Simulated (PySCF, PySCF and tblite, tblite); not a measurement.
**C₇H₁₃FO: a path driven as rotation about a bond, and NMR exchange**

How fast is rotation about a bond in C₇H₁₃FO (`CO[C@@H]1CCCC[C@H]1F`), and when do the exchanging lines merge?

Programs: PySCF 2.14.0 with density-fitted response routines of our own, and tblite 0.8.0. All values are computed, except where a source is named. Atoms count from 0 throughout.

## (1) The starting structure

22 atoms, charge 0, multiplicity 1; geometry from: force field or distance geometry start.

Bonds of the start (Å): C0–H10 1.09, C0–H11 1.09, C0–H9 1.10, C0–O1 1.44, C2–C3 1.55, C2–C7 1.54, C2–H12 1.09, C3–C4 1.53, C3–H13 1.09, C3–H14 1.09, C4–C5 1.52, C4–H15 1.09, C4–H16 1.09, C5–C6 1.52, C5–H17 1.10, C5–H18 1.10, C6–C7 1.53, C6–H19 1.10, C6–H20 1.11, C7–F8 1.36, C7–H21 1.10, O1–C2 1.44.

## (2) GFN2-xTB relaxation, start minimum

The job: settings as JSON, then the geometry in Å.

```
{"job": {"xc": "GFN2-xTB", "basis": "xTB", "kind": "relax"}, "charge": 0, "multiplicity": 1}
C      2.928500     0.860600     0.180800
O      1.829600     0.762200    -0.740600
C      0.766000    -0.069000    -0.250100
C     -0.185300    -0.244100    -1.458000
C     -1.457800    -1.006700    -1.075900
C     -2.193200    -0.325100     0.065100
C     -1.276700    -0.163800     1.272800
C      0.020400     0.571700     0.940000
F      0.816000     0.501300     2.045900
H      2.652700     1.514100     1.022900
H      3.759200     1.317700    -0.347800
H      3.226100    -0.124700     0.544700
H      1.160600    -1.039700     0.049000
H     -0.441300     0.729300    -1.870200
H      0.340300    -0.772200    -2.250300
H     -2.118800    -1.061100    -1.944400
H     -1.204400    -2.031900    -0.799800
H     -3.072300    -0.917600     0.343500
H     -2.546600     0.664200    -0.248300
H     -1.028000    -1.152500     1.695000
H     -1.805000     0.376000     2.080200
H     -0.180600     1.630700     0.744400
```

The run is started by

```
OMP_NUM_THREADS=1 python ens_run.py task.json out
```

The driver reads the study from task.json and runs its stages one after another.

The log of the run:

```text
step      E/eV     max force
  0    -828.07488    1.308
  1    -828.12527    0.256
  2    -828.13215    0.226
  3    -828.13728    0.196
  4    -828.14182    0.160
  5    -828.14543    0.149
  6    -828.14787    0.131
  7    -828.14985    0.105
  8    -828.15171    0.124
  9    -828.15319    0.098
 10    -828.15425    0.065
 11    -828.15517    0.072
 12    -828.15626    0.107
 13    -828.15754    0.122
 14    -828.15871    0.094
 15    -828.15955    0.069
 16    -828.16022    0.067
 17    -828.16083    0.062
 18    -828.16140    0.062
 19    -828.16187    0.048
 20    -828.16219    0.043
 21    -828.16241    0.037
 22    -828.16256    0.028
 23    -828.16268    0.026
 24    -828.16280    0.028
 25    -828.16291    0.030
 26    -828.16300    0.027
 27    -828.16309    0.020
 28    -828.16319    0.025
 29    -828.16331    0.030
 30    -828.16346    0.033
 31    -828.16360    0.027
 32    -828.16371    0.026
 33    -828.16382    0.024
 34    -828.16393    0.026
 35    -828.16403    0.023
 36    -828.16412    0.021
 37    -828.16423    0.021
 38    -828.16435    0.026
 39    -828.16446    0.022
 40    -828.16454    0.021
 41    -828.16462    0.019
 42    -828.16470    0.021
 43    -828.16479    0.022
 44    -828.16488    0.018
 45    -828.16494    0.016
 46    -828.16499    0.020
 47    -828.16505    0.024
 48    -828.16513    0.024
 49    -828.16521    0.019
 50    -828.16529    0.020
 51    -828.16537    0.022
 52    -828.16547    0.024
 53    -828.16561    0.025
 54    -828.16578    0.028
 55    -828.16595    0.025
 56    -828.16608    0.025
 57    -828.16621    0.025
 58    -828.16634    0.026
 59    -828.16647    0.024
 60    -828.16658    0.025
 61    -828.16666    0.021
 62    -828.16677    0.023
 63    -828.16692    0.028
 64    -828.16708    0.023
 65    -828.16719    0.020
 66    -828.16727    0.023
 67    -828.16732    0.021
 68    -828.16738    0.018
 69    -828.16744    0.013
 70    -828.16747    0.011
 71    -828.16750    0.010
 72    -828.16753    0.011
 73    -828.16756    0.010
 74    -828.16758    0.010
 75    -828.16760    0.009
 76    -828.16763    0.011
 77    -828.16767    0.011
 78    -828.16770    0.011
 79    -828.16773    0.013
 80    -828.16776    0.015
 81    -828.16779    0.012
 82    -828.16781    0.008
 83    -828.16783    0.007
 84    -828.16783    0.006
 85    -828.16784    0.005
 86    -828.16785    0.005
 87    -828.16786    0.005
 88    -828.16786    0.005
 89    -828.16787    0.005
 90    -828.16787    0.005
 91    -828.16788    0.004
 92    -828.16788    0.004
 93    -828.16788    0.003
 94    -828.16789    0.004
 95    -828.16789    0.003
 96    -828.16789    0.003
 97    -828.16789    0.003
 98    -828.16789    0.004
 99    -828.16790    0.004
100    -828.16790    0.004
101    -828.16790    0.004
102    -828.16791    0.004
103    -828.16791    0.006
104    -828.16792    0.005
105    -828.16792    0.004
106    -828.16792    0.003
107    -828.16792    0.003
```

The energy fell by 0.093 eV, and the atoms moved 0.13 Å (root mean square).

## (3) Relaxed scan, rotation

The job: settings as JSON, then the geometry in Å.

```
{"job": {"xc": "GFN2-xTB", "basis": "xTB", "coordinate": [["t", [3, 2, 1, 0], 0.3333333333333333], ["t", [7, 2, 1, 0], 0.3333333333333333], ["t", [12, 2, 1, 0], 0.3333333333333333]], "kind": "drive"}, "charge": 0, "multiplicity": 1}
C      2.964364     0.789150     0.131582
O      1.798013     0.811948    -0.658200
C      0.737765    -0.006654    -0.209297
C     -0.182340    -0.212365    -1.415963
C     -1.420614    -1.026980    -1.064942
C     -2.202555    -0.339389     0.048611
C     -1.315342    -0.171658     1.274999
C     -0.060320     0.627051     0.941306
F      0.721026     0.678176     2.087537
H      2.814156     1.261644     1.105866
H      3.714222     1.345939    -0.427729
H      3.313952    -0.238645     0.286462
H      1.134480    -0.974415     0.140051
H     -0.472397     0.773727    -1.782695
H      0.392493    -0.701224    -2.203114
H     -2.047022    -1.136987    -1.951549
H     -1.122677    -2.025613    -0.737893
H     -3.082139    -0.928676     0.312424
H     -2.542476     0.639794    -0.294973
H     -1.005920    -1.151476     1.646599
H     -1.852411     0.336715     2.077878
H     -0.294668     1.669323     0.692190
```

The log of the run:

```text
point  coordinate     E/eV
  0    -55.600     -828.15544
  1    -70.400     -828.12241
  2    -85.300     -828.06904
  3   -100.500     -828.01657
  4   -115.800     -827.99478
  5   -131.100     -828.01545
  6   -146.100     -828.05435
  7   -161.000     -828.08428
```

The highest point is number 4, 3.7 kcal/mol above the first.

## (4) Nudged elastic band, leg 1

The job, as its differences from that of step 3:

```diff
@@ -1,2 +1,2 @@
-{"job": {"xc": "GFN2-xTB", "basis": "xTB", "coordinate": [["t", [3, 2, 1, 0], 0.3333333333333333], ["t", [7, 2, 1, 0], 0.3333333333333333], ["t", [12, 2, 1, 0], 0.3333333333333333]], "kind": "drive"}, "charge": 0, "multiplicity": 1}
+{"job": {"xc": "GFN2-xTB", "basis": "xTB", "kind": "neb"}, "charge": 0, "multiplicity": 1}
 C      2.964364     0.789150     0.131582
```

The log of the run:

```text
image   E - E0 / eV
  0       0.0000
  1       0.0141
  2       0.0653
  3       0.1499
  4       0.1718
  5       0.1072
  6       0.0765
```

The highest point is number 4, 4.0 kcal/mol above the first.

## (5) Saddle search, leg 1

The job: settings as JSON, then the geometry in Å.

```
{"job": {"xc": "GFN2-xTB", "basis": "xTB", "kind": "saddle"}, "charge": 0, "multiplicity": 1}
C      2.712002     1.106295     0.077439
O      2.113731     0.012046    -0.572684
C      0.817015    -0.419202    -0.177378
C     -0.111871    -0.267773    -1.390622
C     -1.486126    -0.868593    -1.129389
C     -2.131130    -0.184565     0.071822
C     -1.220451    -0.299473     1.288606
C      0.163346     0.285140     1.013689
F      0.923558     0.118947     2.160725
H      2.112905     2.020446    -0.003626
H      3.655822     1.258027    -0.443141
H      2.914053     0.894661     1.130777
H      0.918970    -1.484097     0.082958
H     -0.204234     0.797681    -1.616803
H      0.370827    -0.748118    -2.241480
H     -2.114657    -0.749477    -2.012711
H     -1.386253    -1.937847    -0.932191
H     -3.095200    -0.643420     0.296064
H     -2.302944     0.868724    -0.158150
H     -1.097973    -1.349364     1.562474
H     -1.653964     0.221742     2.144259
H      0.102573     1.368220     0.849362
```

The log of the run:

```text
step      E/eV     max force
  0    -827.99612   0.0417
  1    -827.99507   0.1533
  2    -827.99681   0.0455
  3    -827.99590   0.0483
  4    -827.99566   0.0377
  5    -827.99571   0.0036
lowest wavenumbers (cm-1): -124.2 100.8 162.6 218.9 239.7 317.2
```

Point group C1; 1 imaginary mode, 124i cm⁻¹, carried by O1, C0, H9, H11. Steps downhill from it reached both ends.

## (6) Shieldings, start: PBE0/pcSseg-1

The job: settings as JSON, then the geometry in Å.

```
{"job": {"kind": "nmr", "xc": "PBE0", "basis": "pcSseg-1", "pop": false}, "charge": 0, "multiplicity": 1}
C      2.964364     0.789150     0.131582
O      1.798013     0.811948    -0.658200
C      0.737765    -0.006654    -0.209297
C     -0.182340    -0.212365    -1.415963
C     -1.420614    -1.026980    -1.064942
C     -2.202555    -0.339389     0.048611
C     -1.315342    -0.171658     1.274999
C     -0.060320     0.627051     0.941306
F      0.721026     0.678176     2.087537
H      2.814156     1.261644     1.105866
H      3.714222     1.345939    -0.427729
H      3.313952    -0.238645     0.286462
H      1.134480    -0.974415     0.140051
H     -0.472397     0.773727    -1.782695
H      0.392493    -0.701224    -2.203114
H     -2.047022    -1.136987    -1.951549
H     -1.122677    -2.025613    -0.737893
H     -3.082139    -0.928676     0.312424
H     -2.542476     0.639794    -0.294973
H     -1.005920    -1.151476     1.646599
H     -1.852411     0.336715     2.077878
H     -0.294668     1.669323     0.692190
```

The log of the run:

```text
coarse grid: 17840 points
cycle   1  E = -448.9070427617  dE =  1.088e+00  |g| = 7.118e-01  |ddm| = 3.999e+00
cycle   2  E = -448.8317724335  dE =  7.527e-02  |g| = 9.952e-01  |ddm| = 1.471e+00
cycle   3  E = -449.0014721376  dE = -1.697e-01  |g| = 9.578e-02  |ddm| = 9.323e-01
cycle   4  E = -449.0029217554  dE = -1.450e-03  |g| = 4.441e-02  |ddm| = 1.002e-01
cycle   5  E = -449.0033585985  dE = -4.368e-04  |g| = 5.784e-03  |ddm| = 4.296e-02
cycle   6  E = -449.0033649858  dE = -6.387e-06  |g| = 1.962e-03  |ddm| = 6.430e-03
final grid: 171104 points
cycle   7  E = -449.0787579472  dE = -6.079e-05  |g| = 1.300e-02  |ddm| = 3.517e-02
cycle   8  E = -449.0787214518  dE =  3.650e-05  |g| = 1.918e-02  |ddm| = 2.430e-02
cycle   9  E = -449.0787920100  dE = -7.056e-05  |g| = 1.476e-03  |ddm| = 1.536e-02
cycle  10  E = -449.0787924323  dE = -4.223e-07  |g| = 3.281e-04  |ddm| = 1.601e-03
cycle  11  E = -449.0787924536  dE = -2.132e-08  |g| = 6.747e-05  |ddm| = 3.218e-04
cycle  12  E = -449.0787924545  dE = -8.995e-10  |g| = 2.410e-05  |ddm| = 7.434e-05
converged SCF energy = -449.0787924545

GIAO shielding tensors (ppm)
atom      isotropic    diamagn.    paramagn.     s11        s22        s33       span
  0 C      124.460     243.125    -118.664     93.121     98.688    181.573     88.452
  1 O      285.669     396.628    -110.959    247.937    267.152    341.919     93.982
  2 C      100.101     247.379    -147.277     78.161     88.116    134.026     55.866
  3 C      151.497     246.759     -95.262    134.390    150.750    169.352     34.961
  4 C      158.949     248.197     -89.248    154.535    156.052    166.259     11.724
  5 C      159.655     248.566     -88.911    154.019    154.926    170.020     16.001
  6 C      151.255     249.051     -97.796    136.354    151.208    166.202     29.848
  7 C       83.867     244.659    -160.791     51.076     73.182    127.344     76.267
  8 F      372.581     474.463    -101.882    355.204    376.031    386.508     31.305
  9 H       27.498      29.379      -1.881     22.363     27.029     33.101     10.738
 10 H       27.871      27.702       0.169     23.681     25.202     34.730     11.049
 11 H       28.347      29.037      -0.690     24.831     25.789     34.421      9.591
 12 H       28.669      33.453      -4.784     26.402     29.287     30.316      3.914
 13 H       30.514      31.653      -1.139     26.862     29.688     34.992      8.130
 14 H       29.752      30.905      -1.153     24.744     28.825     35.687     10.943
 15 H       30.059      29.192       0.866     24.897     27.824     37.455     12.558
 16 H       30.578      30.918      -0.340     26.962     28.484     36.288      9.326
 17 H       30.023      28.713       1.310     24.875     27.703     37.491     12.616
 18 H       30.612      30.483       0.129     27.018     28.341     36.477      9.459
 19 H       30.311      31.381      -1.069     27.260     28.843     34.831      7.571
 20 H       29.577      29.759      -0.181     24.926     28.022     35.784     10.858
 21 H       27.131      31.582      -4.451     24.923     27.585     28.885      3.962
```

Wall time 39 s (1 thread of Arm Neoverse V2, shared host); peak memory 1 GiB.

Key values: HOMO -7.20 eV, LUMO 1.34 eV; dipole 1.50 D.

## (7) Shieldings, saddle of leg 1: PBE0/pcSseg-1

The job: settings as JSON, then the geometry in Å.

```
{"job": {"kind": "nmr", "xc": "PBE0", "basis": "pcSseg-1", "pop": false}, "charge": 0, "multiplicity": 1}
C      2.724547     1.115211     0.105364
O      2.083964     0.094642    -0.621789
C      0.814935    -0.395008    -0.199665
C     -0.127952    -0.291499    -1.407968
C     -1.500450    -0.885737    -1.120985
C     -2.133410    -0.178565     0.072014
C     -1.218764    -0.296582     1.283941
C      0.160764     0.292464     1.000473
F      0.929647     0.109847     2.140464
H      2.164826     2.057296     0.083353
H      3.675808     1.263875    -0.403979
H      2.917173     0.831918     1.143296
H      0.957607    -1.454640     0.066929
H     -0.227027     0.763436    -1.673890
H      0.348508    -0.800588    -2.245874
H     -2.136260    -0.781393    -2.001432
H     -1.399716    -1.950808    -0.902640
H     -3.104259    -0.619200     0.303471
H     -2.290892     0.875279    -0.168215
H     -1.091648    -1.347570     1.553027
H     -1.645409     0.220775     2.145348
H      0.098009     1.376847     0.848758
```

The log of the run:

```text
coarse grid: 17840 points
cycle   1  E = -448.8964916473  dE =  1.091e+00  |g| = 7.226e-01  |ddm| = 4.004e+00
cycle   2  E = -448.8179278893  dE =  7.856e-02  |g| = 1.013e+00  |ddm| = 1.506e+00
cycle   3  E = -448.9936836937  dE = -1.758e-01  |g| = 9.634e-02  |ddm| = 9.555e-01
cycle   4  E = -448.9951618902  dE = -1.478e-03  |g| = 4.489e-02  |ddm| = 9.962e-02
cycle   5  E = -448.9956167854  dE = -4.549e-04  |g| = 5.878e-03  |ddm| = 4.358e-02
cycle   6  E = -448.9956236250  dE = -6.840e-06  |g| = 1.881e-03  |ddm| = 6.506e-03
final grid: 171104 points
cycle   7  E = -449.0703742268  dE = -6.770e-05  |g| = 1.319e-02  |ddm| = 4.098e-02
cycle   8  E = -449.0703356110  dE =  3.862e-05  |g| = 1.962e-02  |ddm| = 2.462e-02
cycle   9  E = -449.0704093271  dE = -7.372e-05  |g| = 1.458e-03  |ddm| = 1.555e-02
cycle  10  E = -449.0704097394  dE = -4.123e-07  |g| = 3.409e-04  |ddm| = 1.591e-03
cycle  11  E = -449.0704097624  dE = -2.301e-08  |g| = 6.867e-05  |ddm| = 3.266e-04
cycle  12  E = -449.0704097633  dE = -9.388e-10  |g| = 2.260e-05  |ddm| = 7.574e-05
converged SCF energy = -449.0704097633

GIAO shielding tensors (ppm)
atom      isotropic    diamagn.    paramagn.     s11        s22        s33       span
  0 C      132.310     243.337    -111.027    106.063    109.140    181.727     75.664
  1 O      308.389     395.489     -87.099    252.848    294.962    377.357    124.509
  2 C      104.035     245.865    -141.829     85.186     90.204    136.716     51.530
  3 C      150.360     248.787     -98.427    131.809    149.051    170.219     38.410
  4 C      159.392     248.674     -89.283    155.280    155.619    167.276     11.997
  5 C      159.345     248.621     -89.276    153.696    154.659    169.678     15.982
  6 C      150.419     247.567     -97.147    135.384    151.102    164.773     29.389
  7 C       91.817     247.092    -155.276     56.397     73.147    145.906     89.509
  8 F      369.898     474.630    -104.732    361.149    362.056    386.488     25.339
  9 H       28.056      29.881      -1.825     24.107     25.839     34.221     10.114
 10 H       28.053      27.404       0.648     23.690     25.601     34.866     11.176
 11 H       27.670      28.935      -1.265     22.905     26.975     33.129     10.224
 12 H       27.831      31.979      -4.148     23.831     29.283     30.379      6.549
 13 H       30.613      32.162      -1.549     27.238     29.740     34.860      7.623
 14 H       29.747      31.017      -1.270     24.699     29.023     35.520     10.820
 15 H       30.124      29.296       0.828     24.978     27.870     37.524     12.545
 16 H       30.612      30.811      -0.199     26.935     28.436     36.466      9.531
 17 H       30.045      28.796       1.248     24.898     27.708     37.528     12.630
 18 H       30.643      30.768      -0.125     27.049     28.436     36.445      9.396
 19 H       30.293      30.977      -0.684     27.085     28.774     35.020      7.935
 20 H       29.472      29.747      -0.276     24.799     28.017     35.599     10.800
 21 H       26.890      32.561      -5.671     25.229     27.289     28.152      2.923
```

It took 43 s on 1 thread of Arm Neoverse V2, shared host; peak memory 1 GiB.

Key values: HOMO -7.12 eV, LUMO 1.29 eV; dipole 1.97 D.

Orbitals, density, ELF and potential are computed afterwards from the orbital file.

Frontier orbitals at PBE0/pcSseg-1, with the share of their density that lies nearest to each atom:

```
orbital  energy (eV)                                                           lies on
   HOMO        -7.12                              O1 61 %; H9, H11, H12 about 7 % each
   LUMO         1.29  H15, H17, H18 about 12 % each; H20 10 %; H13, H21 about 7 % each
```

ELF in a plane through or near 9 of the atoms.

Ten even steps from '0' (0.00) to '9' (1.00):
```
0000000000000000000000000000
0000000000000000000000000000
0000000000000000000000000000
0000000000000005984000000000
0000000000243008998000000000
0000000002674008997000000000
0000005302664236984001000000
0000049970123287365599600000
0000029981023166895999910000
0000136652028731452899700000
0006999216445631489422000000
0008999757755875624300000000
0005998128833553826871000000
0000361027612765459996000000
0000000003105998128994000000
0000000000006998002530000000
0000000000002774000000000000
0000000000000000000000000000
0000000000000000000000000000
0000000000000000000000000000
```
The map spans 12.9 Å across and 10.0 Å up, centred on the molecule. Atoms in the plane (x, y in Å): C0 (-2.9, -0.1), C3 (0.3, -1.4), C4 (1.8, -1.0), C6 (1.1, 1.4), C7 (-0.3, 1.0), H10 (-3.8, -0.7), H15 (2.4, -1.8), H17 (3.1, 0.7), H20 (1.3, 2.4).

log10 of the density (e/Å³) in the same plane.

Ten even steps from '0' (-4.0) to '9' (1.4):
```
0000000000000000000000000000
0000000000000000100000000000
0000000000001112221000000000
0000000002333334443210000000
0000000013455445654320000000
0000012235666556775432100000
0000123445677667776443210000
0001245655567877876655320000
0012356775567877777776421000
0013457776567766677776421000
0023567887767766677654320000
0024577778777777787654210000
0013456567766798777754210000
0002334455556777667754210000
0000122334445676556553200000
0000000012234555434432100000
0000000000123444322221000000
0000000000001222110000000000
0000000000000010000000000000
0000000000000000000000000000
```
The map spans 12.9 Å across and 10.0 Å up, centred on the molecule. Atoms in the plane (x, y in Å): C0 (-2.9, -0.1), C3 (0.3, -1.4), C4 (1.8, -1.0), C6 (1.1, 1.4), C7 (-0.3, 1.0), H10 (-3.8, -0.7), H15 (2.4, -1.8), H17 (3.1, 0.7), H20 (1.3, 2.4).

On the surface of density 0.002 e/bohr³ the electrostatic potential runs from -1.49 V near O1 to 0.86 V near H21.

(Part 1 of 2 ends here.)
